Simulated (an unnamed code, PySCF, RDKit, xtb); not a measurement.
# CuNH3Cl: ranking a sample of isomers

Which of a sample of isomers of CuNH3Cl is the most stable in the gas at 298.15 K, and what are its properties? The sample is small against all isomers, and the most stable one of this formula need not be in it. One structure proposed beforehand is put among the starts (marked given), to see whether the search confirms or beats it.

Plan: many cheap relaxations first (GFN2-xTB), then density-functional screening, relaxation at PBE0-D4/def2-SVP, vibrations and a final energy. The numbers are computed, not measured.

3 further runs of the same task are left out: 2 for a known fault of the program, 1 set aside as unsound or not needed.

**1. Possible bonding patterns**

Isomers were drawn by moving bonds and hydrogen atoms under normal valences; this is a sample, not all of them. O–O, O–halogen and N–halogen bonds and N–N–N chains are not drawn. That gives 1 candidate.

```csv
label,SMILES,spin
c288,[NH3+][Cu-][Cl],singlet
```

Candidates are built by distance geometry, with a force field where one applies, in up to four conformers (letters a to d). 3 more come from a given structure, shaken or with two atoms exchanged.

**2. Search with GFN2-xTB**

All 5 starts are relaxed the same way. One of them, c288a (given structure), in full:

start.xyz reads:

```xyz
6
c288a
Cl     2.110100    -0.287900    -0.668100
Cu     1.243900     0.886000    -0.328300
N     -0.528200    -0.216300     0.167900
H     -0.974900    -1.089500     0.081100
H     -1.130300     0.486300    -0.444700
H     -0.678600     0.157400     1.146000
```

Launch:

```
$ xtb start.xyz --gfn 2 --opt
```

Standard output, shortened:

```text
* xtb version 6.7.1
[...]
          :  # basis functions                  27          :
[...]
          :  # electrons                        26          :
[...]
          :  Hamiltonian                  GFN2-xTB          :
[...]
          :  net charge                          0          :
          :  unpaired electrons                  0          :
[...]
   *** convergence criteria satisfied after 14 iterations ***
[...]
   *** GEOMETRY OPTIMIZATION CONVERGED AFTER 22 ITERATIONS ***
[...]
   *** convergence criteria satisfied after 3 iterations ***
[...]
         ::                     SUMMARY                     ::
         :::::::::::::::::::::::::::::::::::::::::::::::::::::
         :: total energy             -12.927553787352 Eh    ::
         :: gradient norm              0.000155315953 Eh/a0 ::
         :: HOMO-LUMO gap              7.382375668034 eV    ::
         ::.................................................::
         :: SCC energy               -12.987105878985 Eh    ::
         :: -> isotropic ES            0.046149565761 Eh    ::
         :: -> anisotropic ES          0.001164586936 Eh    ::
         :: -> anisotropic XC          0.001273701068 Eh    ::
         :: -> dispersion             -0.002234021197 Eh    ::
         :: repulsion energy           0.059552091633 Eh    ::
         :: add. restraining           0.000000000000 Eh    ::
         :: total charge               0.000000000000 e     ::
         :::::::::::::::::::::::::::::::::::::::::::::::::::::
[...]
        13        2.0000           -0.3503629              -9.5339 (HOMO)
        14                         -0.0790656              -2.1515 (LUMO)
[...]
     #   Z          covCN         q      C6AA      α(0)
     1  17 Cl       0.801    -0.536   116.932    16.542
     2  29 Cu       1.592     0.230   145.664    27.482
     3   7 N        3.370    -0.317    28.137     7.878
     4   1 H        0.860     0.208     1.068     1.619
     5   1 H        0.860     0.208     1.068     1.619
     6   1 H        0.860     0.208     1.068     1.619
[...]
     #   Z sym  total        # sym  WBO       # sym  WBO       # sym  WBO
 ---------------------------------------------------------------------------
     1  17 Cl   0.770 --     2 Cu   0.746
     2  29 Cu   1.316 --     1 Cl   0.746     3 N    0.538
     3   7 N    3.395 --     4 H    0.945     5 H    0.945     6 H    0.945
                             2 Cu   0.538
     4   1 H    0.957 --     3 N    0.945
     5   1 H    0.957 --     3 N    0.945
     6   1 H    0.957 --     3 N    0.945
 ---------------------------------------------------------------------------
[...]
molecular dipole:
                 x           y           z       tot (Debye)
 q only:       -3.418      -0.205       1.023
   full:       -3.919      -0.234       1.174      10.415
molecular quadrupole (traceless):
[...]
          | TOTAL ENERGY              -12.927553787352 Eh   |
          | GRADIENT NORM               0.000155315953 Eh/α |
          | HOMO-LUMO GAP               7.382375668034 eV   |
           -------------------------------------------------
[...]
```

**3. What the search left**

4 of the 5 relaxations converged; 1 ended on a minimum already found. 3 distinct structures remain:

```
label    start           SMILES after     spin  energy (kcal/mol)        note
c288a    given        [NH3][Cu][Cl] ‡  singlet                0.0            
 c284  altered        [NH3][Cu][Cl] ‡  triplet              117.3            
 c005  altered  [H][H].[N][Cu][ClH] ‡  triplet              172.8  fell apart
```

‡ marks the bonded skeleton alone, with all bonds drawn single: no Lewis structure was assigned that passes a check against the bond lengths.

GFN2-xTB has no spin polarisation, so it can't rank spin states and is rough for open shells.

**4. Screening with a density functional**

A choice of the minima (the low ones first, few conformers of a pattern, up to a cap) and the lowest that fell apart get a single point at r2SCAN-D4/def2-SVP on the tight-binding geometry, and one at HF/STO-3G for comparison. The first, c288a:

input.yaml reads:

```yaml
crystal:
  periodic: [false, false, false]
  atoms:
    - {symbol: Cl, position_ang: [3.018173, 0.170272, -0.909052]}
    - {symbol: Cu, position_ang: [1.060654, 0.051463, -0.324169]}
    - {symbol: N, position_ang: [-0.766873, -0.057645, 0.223647]}
    - {symbol: H, position_ang: [-1.095287, -1.014151, 0.125081]}
    - {symbol: H, position_ang: [-1.330808, 0.556569, -0.357013]}
    - {symbol: H, position_ang: [-0.843860, 0.229491, 1.195406]}
basis:
  gaussian: {orbitals: def2-SVP}
hamiltonian: {xc: {name: r2SCAN}, dispersion: d4}
scf: {lower_state_search: off}
output: {orbitals: {seedname: orbitals}}
```

Launch:

```
$ dft run input.yaml --threads 2 --pin off --max-ram 5220MiB --events-out events.jsonl --progress --plain --runs-dir runs
```

Standard output, shortened:

```text
Warning: RAYON_NUM_THREADS=2 ignored (pool sized by the plan → 2); use --threads N
Functional definition: r2SCAN
  name "r2SCAN"
[...]
925 factors; their error is unknown
[...]
mean field -58691.33364159 eV, -2156.8667289135 hartree, gradient 6.8e-6 eV, S^2 0.000000; 0 other end points of the search recorded, 0 dependent functions left out
reference -58691.33366127 eV, -2156.8667296368 hartree; 28, 28 occupied and 50, 50 virtual orbitals, 925 factors
Total energy: -58691.35533084 eV, -2156.8675259790 hartree
Checks for a lower state left out: stability, starts, cluster_reference, orbital_swaps, neighbouring_geometries, increment
```

It took 0.76 s on 2 threads of Intel Xeon 6975P-C (Granite Rapids), shared host.

Relative energies in kcal/mol, each column from its lowest structure that stays in one piece:

```csv
label,SMILES,spin,GFN2-xTB,HF/STO-3G,r2SCAN-D4/def2-SVP
c288a,[NH3][Cu][Cl] ‡,singlet,0.0,200.2,0.0
c284,[NH3][Cu][Cl] ‡,triplet,117.3,0.0,65.1
c005,[H][H].[N][Cu][ClH] ‡,triplet,172.8,156.0,159.5
```

‡ marks the bonded skeleton alone, with all bonds drawn single: no Lewis structure was assigned that passes a check against the bond lengths.

**5. Third filter: density-functional geometries**

2 candidates are relaxed at PBE0-D4/def2-SVP (chosen among the lowest in one piece, with other spins of them). The first, c288a:

input.yaml: that of step 4 with these lines changed.

```diff
@@ -10,5 +10,10 @@
 basis:
-  gaussian: {orbitals: def2-SVP}
-hamiltonian: {xc: {name: r2SCAN}, dispersion: d4}
-scf: {lower_state_search: off}
-output: {orbitals: {seedname: orbitals}}
+  gaussian:
+    orbitals: def2-SVP
+scf:
+  lower_state_search: off
+relax:
+  f_tol: 0.003
+hamiltonian:
+  xc: {name: PBE0}
+  dispersion: d4
```

Launch:

```
$ dft run input.yaml --threads 2 --pin off --max-ram 5220MiB --events-out events.jsonl --progress --plain --runs-dir runs
```

Standard output, shortened:

```text
Warning: RAYON_NUM_THREADS=2 ignored (pool sized by the plan → 2); use --threads N
[...]
Functional definition: PBE0
  name "PBE0"
[...]
869 factors; integrals over basis functions are off by at most 5.2e-4 eV
[...]
mean field -58680.76652000 eV, -2156.4783943579 hartree, gradient 4.0e-6 eV, S^2 0.000000; 0 other end points of the search recorded, 0 dependent functions left out
[...]
reference -58680.76656100 eV, -2156.4783958646 hartree; 28, 28 occupied and 50, 50 virtual orbitals, 869 factors
relax step   1: F+E_penalty+E_count = -58680.84451452 eV  Δ(F+E_penalty+E_count) = +0.000e0 eV  max|allowed force component| = 6.717e-1 eV/Å  Δτ_max = 0.0000 Å  (15 SCF iters, accepted)
[...]
relax step   4: F+E_penalty+E_count = -58680.88315758 eV  Δ(F+E_penalty+E_count) = -1.861e-4 eV  max|allowed force component| = 7.289e-2 eV/Å  Δτ_max = 0.0054 Å  (14 SCF iters, accepted)
[...]
relax step   5: F+E_penalty+E_count = -58680.88326655 eV  Δ(F+E_penalty+E_count) = -1.090e-4 eV  max|allowed force component| = 2.761e-3 eV/Å  Δτ_max = 0.0024 Å  (14 SCF iters, accepted)
Total energy: -58680.88330696 eV, -2156.4826861997 hartree
Atom 0 at     3.095745     0.173820    -0.933238 Å, force     0.002063     0.000074    -0.000659 eV/Å
Atom 1 at     1.096190     0.054298    -0.334132 Å, force    -0.002761    -0.000088     0.000890 eV/Å
Atom 2 at    -0.761134    -0.056552     0.222488 Å, force     0.002472     0.000192    -0.000718 eV/Å
Atom 3 at    -1.132590    -1.004296     0.138772 Å, force    -0.000575    -0.001595    -0.000154 eV/Å
Atom 4 at    -1.367507     0.545908    -0.336587 Å, force    -0.000973     0.000978    -0.000909 eV/Å
Atom 5 at    -0.888705     0.222821     1.196597 Å, force    -0.000227     0.000439     0.001550 eV/Å
Dipole moment:    -1.819159    -0.108646     0.545125 e Å
Checks for a lower state left out: stability, starts, cluster_reference, orbital_swaps, neighbouring_geometries, increment
```

Run time: 4.5 s. Hardware: 2 threads of Intel Xeon 6975P-C (Granite Rapids), shared host.

Energy change by step (eV): 0.0000, -0.0308, -0.0385, -0.0386, -0.0388.

After the run. Bond lengths: Cl1–Cu2 2.091 Å, Cu2–N3 1.942 Å, N3–H4 1.021 Å, N3–H5 1.021 Å, N3–H6 1.021 Å. Angles: Cl1–Cu2–N3 180.0°, Cu2–N3–H4 112.2°, Cu2–N3–H5 112.2°, Cu2–N3–H6 112.2°, H4–N3–H5 106.7°, H4–N3–H6 106.7°, H5–N3–H6 106.7°.

**6. Ranking at PBE0-D4/def2-SVP**

```csv
label,spin,r2SCAN-D4/def2-SVP (kcal/mol),"PBE0-D4/def2-SVP, relaxed (kcal/mol)",time
c288a,singlet,0.0,0.0,4.5 s
c284,triplet,65.1,67.4,38 s
```

c288a: Bond lengths: Cl1–Cu2 2.091 Å, Cu2–N3 1.942 Å, N3–H4 1.021 Å, N3–H5 1.021 Å, N3–H6 1.021 Å. Angles: Cl1–Cu2–N3 180.0°, Cu2–N3–H4 112.2°, Cu2–N3–H5 112.2°, Cu2–N3–H6 112.2°, H4–N3–H5 106.7°, H4–N3–H6 106.7°, H5–N3–H6 106.7°.

c284: Bond lengths: Cl1–Cu2 2.211 Å, Cu2–N3 2.048 Å, N3–H4 1.020 Å, N3–H5 1.022 Å, N3–H6 1.022 Å. Angles: Cl1–Cu2–N3 86.6°, Cu2–N3–H4 117.1°, Cu2–N3–H5 106.3°, Cu2–N3–H6 106.1°, H4–N3–H5 109.9°, H4–N3–H6 110.0°, H5–N3–H6 106.8°.

**7. Vibrations and thermal terms**

The lowest few in one piece go on as finalists. Harmonic vibrations at PBE0-D4/def2-SVP test each finalist and give the zero-point energy and the thermal terms. The first, c288a:

input.yaml reads:

```yaml
crystal:
  periodic: [false, false, false]
  atoms:
    - symbol: Cl
      position_ang: [3.095745, 0.173820, -0.933238]
    - symbol: Cu
      position_ang: [1.096190, 0.054298, -0.334132]
    - symbol: "N"
      position_ang: [-0.761134, -0.056552, 0.222488]
    - symbol: H
      position_ang: [-1.132590, -1.004296, 0.138772]
    - symbol: H
      position_ang: [-1.367507, 0.545908, -0.336587]
    - symbol: H
      position_ang: [-0.888705, 0.222821, 1.196597]
basis:
  gaussian:
    orbitals: def2-SVP
hamiltonian:
  xc: {name: PBE0}
  dispersion: d4
scf:
  lower_state_search: "off"
phonons: {}
```

Launch:

```
$ dft run input.yaml --threads 2 --pin off --max-ram 5220MiB --events-out events.jsonl --progress --plain --runs-dir runs
```

Standard output, shortened:

```text
Warning: RAYON_NUM_THREADS=2 ignored (pool sized by the plan → 2); use --threads N
[... 2 set-up lines as earlier in the session ...]
[...]
869 factors; integrals over basis functions are off by at most 5.1e-4 eV
[...]
mean field -58680.80642599 eV, -2156.4798608759 hartree, gradient 8.3e-6 eV, S^2 0.000000; 0 other end points of the search recorded, 0 dependent functions left out
[...]
reference -58680.80646640 eV, -2156.4798623610 hartree; 28, 28 occupied and 50, 50 virtual orbitals, 869 factors
[...]
869 factors; integrals over basis functions are off by at most 5.1e-4 eV
mean field -58680.80642014 eV, -2156.4798606608 hartree, gradient 1.5e-6 eV, S^2 0.000000; 0 other end points of the search recorded, 0 dependent functions left out
[...]
reference -58680.80646052 eV, -2156.4798621451 hartree; 28, 28 occupied and 50, 50 virtual orbitals, 869 factors
[...]
869 factors; integrals over basis functions are off by at most 5.1e-4 eV
[...]
reference -58680.80633119 eV, -2156.4798573922 hartree; 28, 28 occupied and 50, 50 virtual orbitals, 869 factors
Total energy: -58680.88330696 eV, -2156.4826861997 hartree
Atom 0 at     3.095745     0.173820    -0.933238 Å, force     0.002064     0.000074    -0.000659 eV/Å
Atom 1 at     1.096190     0.054298    -0.334132 Å, force    -0.002757    -0.000086     0.000890 eV/Å
Atom 2 at    -0.761134    -0.056552     0.222488 Å, force     0.002455     0.000230    -0.000723 eV/Å
Atom 3 at    -1.132590    -1.004296     0.138772 Å, force    -0.000582    -0.001614    -0.000151 eV/Å
Atom 4 at    -1.367507     0.545908    -0.336587 Å, force    -0.000958     0.000966    -0.000901 eV/Å
Atom 5 at    -0.888705     0.222821     1.196597 Å, force    -0.000223     0.000431     0.001543 eV/Å
Dipole moment:    -1.819159    -0.108647     0.545125 e Å
Vibrations: 115.57 115.59 366.19 484.78 596.75 596.81 1209.38 1630.49 1630.50 3493.80 3606.37 3606.42 cm⁻¹, zero-point energy 1.081928 eV
Checks for a lower state left out: stability, starts, cluster_reference, orbital_swaps, neighbouring_geometries, increment
```

Wall time 24 s (2 threads of Intel Xeon 6975P-C (Granite Rapids), shared host).

**8. Zero-point energy and free-energy terms**

At 298.15 K and 1 atm, ideal gas, rigid rotor and harmonic oscillator:

```csv
label,SMILES,spin,point group,lowest mode (cm⁻¹),zero-point (kcal/mol),G − E (kcal/mol)
c288a,[NH3][Cu][Cl] ‡,singlet,C3v,116,24.9,7.8
c284,[NH3][Cu][Cl] ‡,triplet,Cs,35,24.5,4.9
```

‡ marks the bonded skeleton alone, with all bonds drawn single: no Lewis structure was assigned that passes a check against the bond lengths.

**9. Energies at the top level**

Each finalist gets a single point at CCSD(T)/def2-TZVP.

c288a, CCSD(T)/def2-TZVP:

input.yaml reads:

```yaml
crystal:
  periodic: [false, false, false]
  atoms:
    - {symbol: Cl, position_ang: [3.095745, 0.173820, -0.933238]}
    - {symbol: Cu, position_ang: [1.096190, 0.054298, -0.334132]}
    - {symbol: "N", position_ang: [-0.761134, -0.056552, 0.222488]}
    - {symbol: H, position_ang: [-1.132590, -1.004296, 0.138772]}
    - {symbol: H, position_ang: [-1.367507, 0.545908, -0.336587]}
    - {symbol: H, position_ang: [-0.888705, 0.222821, 1.196597]}
basis:
  gaussian: {orbitals: def2-TZVP}
correlation: {method: ccsd_t, frozen_orbitals: {H: 0, Cu: 5, "N": 1, Cl: 5}}
```

Launch:

```
$ dft run input.yaml --threads 2 --pin off --max-ram 5220MiB --events-out events.jsonl --progress --plain --runs-dir runs
```

Standard output, shortened:

```text
Warning: RAYON_NUM_THREADS=2 ignored (pool sized by the plan → 2); use --threads N
Functional definition: HF
  name "HF"
[...]
1030 factors; integrals over basis functions are off by at most 1.0e-3 eV
[...]
mean field -58633.75465768 eV, -2154.7507402832 hartree, gradient 2.3e-6 eV, S^2 0.000000; 0 other end points of the search recorded, 0 dependent functions left out
11 core orbitals not correlated: weight in the atoms' cores, before any rotation towards them, 1.000 or more for the frozen orbitals, at most 0.000 for the correlated occupied ones
reference -58633.75465768 eV, -2154.7507402832 hartree; 17, 17 occupied and 103, 103 virtual orbitals, 1030 factors
second order -30.58787906 eV of doubles, -0.00000000 eV of singles
cycle   1  -26.05242870 eV  change     4.5e0 eV  update   2.6e-1
[...]
cycle  14  -28.20501511 eV  change   -4.0e-5 eV  update   1.1e-5
perturbative correction -0.89626383 eV, -0.0329370881 hartree
Total energy: -58662.85593661 eV, -2155.8201925586 hartree
```

Run time: 9.3 s. Hardware: 2 threads of Intel Xeon 6975P-C (Granite Rapids), shared host; peak memory 0.83 GiB.

**10. c284 at CCSD(T)/def2-TZVP**

input.yaml reads:

```yaml
crystal:
  periodic: [false, false, false]
  atoms:
    - symbol: Cl
      position_ang: [1.650361, 1.590694, -0.247252]
    - symbol: Cu
      position_ang: [1.406714, -0.585154, -0.556481]
    - symbol: "N"
      position_ang: [-0.517412, -0.339844, 0.101390]
    - symbol: H
      position_ang: [-1.100838, -1.174933, 0.154304]
    - symbol: H
      position_ang: [-0.947922, 0.347413, -0.520364]
    - symbol: H
      position_ang: [-0.448904, 0.097825, 1.022302]
basis:
  gaussian: {orbitals: def2-TZVP}
magnetization: {spin_polarized: true, initial_magnetization: 2}
correlation: {method: ccsd_t, frozen_orbitals: {H: 0, Cu: 5, "N": 1, Cl: 5}}
scf: {omitted_lower_state_checks: [cluster_reference]}
```

Launch:

```
$ dft run input.yaml --threads 2 --pin off --max-ram 5220MiB --events-out events.jsonl --progress --plain --runs-dir runs
```

Standard output, shortened:

```text
Warning: RAYON_NUM_THREADS=2 ignored (pool sized by the plan → 2); use --threads N
[... 2 set-up lines as earlier in the session ...]
[...]
1028 factors; integrals over basis functions are off by at most 1.1e-3 eV
[...]
mean field -58632.80289215 eV, -2154.7157635453 hartree, gradient 1.5e-6 eV, S^2 2.004271; 9 other end points of the search recorded, 0 dependent functions left out
11 core orbitals not correlated: weight in the atoms' cores, before any rotation towards them, 1.000 or more for the frozen orbitals, at most 0.000 for the correlated occupied ones
reference -58632.80289215 eV, -2154.7157635453 hartree; 18, 16 occupied and 102, 104 virtual orbitals, 1028 factors
second order -26.62849157 eV of doubles, -0.00000000 eV of singles
cycle   1  -24.88949452 eV  change     1.7e0 eV  update   1.4e-1
[...]
cycle  27  -26.13903987 eV  change   -3.8e-6 eV  update   1.9e-5
perturbative correction -0.75835859 eV, -0.0278691642 hartree
Total energy: -58659.70029061 eV, -2155.7042247070 hartree
Checks for a lower state left out: cluster_reference
```

Run time: 66 s. Hardware: 2 threads of Intel Xeon 6975P-C (Granite Rapids), shared host; peak memory 2.1 GiB.

**11. Putting it together**

Energies in kcal/mol from c288a; G adds the thermal terms to the CCSD(T)/def2-TZVP energy. The columns left of the relaxed level are at the tight-binding geometries.

```csv
label,SMILES,spin,HF/STO-3G,r2SCAN-D4/def2-SVP,PBE0-D4/def2-SVP,HF/def2-TZVP,MP2/def2-TZVP,CCSD(T)/def2-TZVP,G,share at equilibrium,T1
c288a,[NH3][Cu][Cl] ‡,singlet,0.0,0.0,0.0,0.0,0.0,0.0,0.0,100.0 %,0.024
c284,[NH3][Cu][Cl] ‡,triplet,-200.2,65.1,67.4,21.9,113.3,72.8,69.8,< 0.1 %,0.029
```

‡ marks the bonded skeleton alone, with all bonds drawn single: no Lewis structure was assigned that passes a check against the bond lengths.

Lowest found: c288a, `[NH3][Cu][Cl]` ‡, a singlet of point group C3v. Bond lengths: Cl1–Cu2 2.091 Å, Cu2–N3 1.942 Å, N3–H4 1.021 Å, N3–H5 1.021 Å, N3–H6 1.021 Å. Angles: Cl1–Cu2–N3 180.0°, Cu2–N3–H4 112.2°, Cu2–N3–H5 112.2°, Cu2–N3–H6 112.2°, H4–N3–H5 106.7°, H4–N3–H6 106.7°, H5–N3–H6 106.7°.

```xyz
6

Cl    3.0957    0.1738   -0.9332
Cu    1.0962    0.0543   -0.3341
N    -0.7611   -0.0566    0.2225
H    -1.1326   -1.0043    0.1388
H    -1.3675    0.5459   -0.3366
H    -0.8887    0.2228    1.1966
```

‡ marks the bonded skeleton alone, with all bonds drawn single: no Lewis structure was assigned that passes a check against the bond lengths.

**12. Density, orbitals and dipole (PBE0/def2-TZVPD)**

input.yaml reads:

```yaml
crystal:
  periodic: [false, false, false]
  atoms:
    - {symbol: Cl, position_ang: [3.095745, 0.173820, -0.933238]}
    - {symbol: Cu, position_ang: [1.096190, 0.054298, -0.334132]}
    - {symbol: "N", position_ang: [-0.761134, -0.056552, 0.222488]}
    - {symbol: H, position_ang: [-1.132590, -1.004296, 0.138772]}
    - {symbol: H, position_ang: [-1.367507, 0.545908, -0.336587]}
    - {symbol: H, position_ang: [-0.888705, 0.222821, 1.196597]}
basis:
  gaussian:
    orbitals: def2-TZVPD
hamiltonian:
  xc: {name: PBE0}
output:
  forces: true
  orbitals: {seedname: orbitals}
```

Launch:

```
$ dft run input.yaml --threads 2 --pin off --max-ram 5220MiB --events-out events.jsonl --progress --plain --runs-dir runs
```

Standard output, shortened:

```text
Warning: RAYON_NUM_THREADS=2 ignored (pool sized by the plan → 2); use --threads N
[... 2 set-up lines as earlier in the session ...]
[...]
1188 factors; their error is unknown
[...]
mean field -58693.74555315 eV, -2156.9553650287 hartree, gradient 9.7e-6 eV, S^2 0.000000; 0 other end points of the search recorded, 0 dependent functions left out
[...]
reference -58693.74559387 eV, -2156.9553665250 hartree; 28, 28 occupied and 130, 130 virtual orbitals, 1188 factors
Total energy: -58693.74559387 eV, -2156.9553665250 hartree
Atom 0 at     3.095745     0.173820    -0.933238 Å, force    -0.123876    -0.007453     0.037077 eV/Å
Atom 1 at     1.096190     0.054298    -0.334132 Å, force     0.074621     0.004538    -0.022295 eV/Å
Atom 2 at    -0.761134    -0.056552     0.222488 Å, force    -0.322426    -0.019151     0.096649 eV/Å
Atom 3 at    -1.132590    -1.004296     0.138772 Å, force     0.124553     0.205801     0.004480 eV/Å
Atom 4 at    -1.367507     0.545908    -0.336587 Å, force     0.174910    -0.126496     0.106411 eV/Å
Atom 5 at    -0.888705     0.222821     1.196597 Å, force     0.072218    -0.057239    -0.222322 eV/Å
Dipole moment:    -1.804507    -0.107773     0.540733 e Å
```

It took 2.4 s on 2 threads of Intel Xeon 6975P-C (Granite Rapids), shared host.

(Continued in part 2 of 2.)
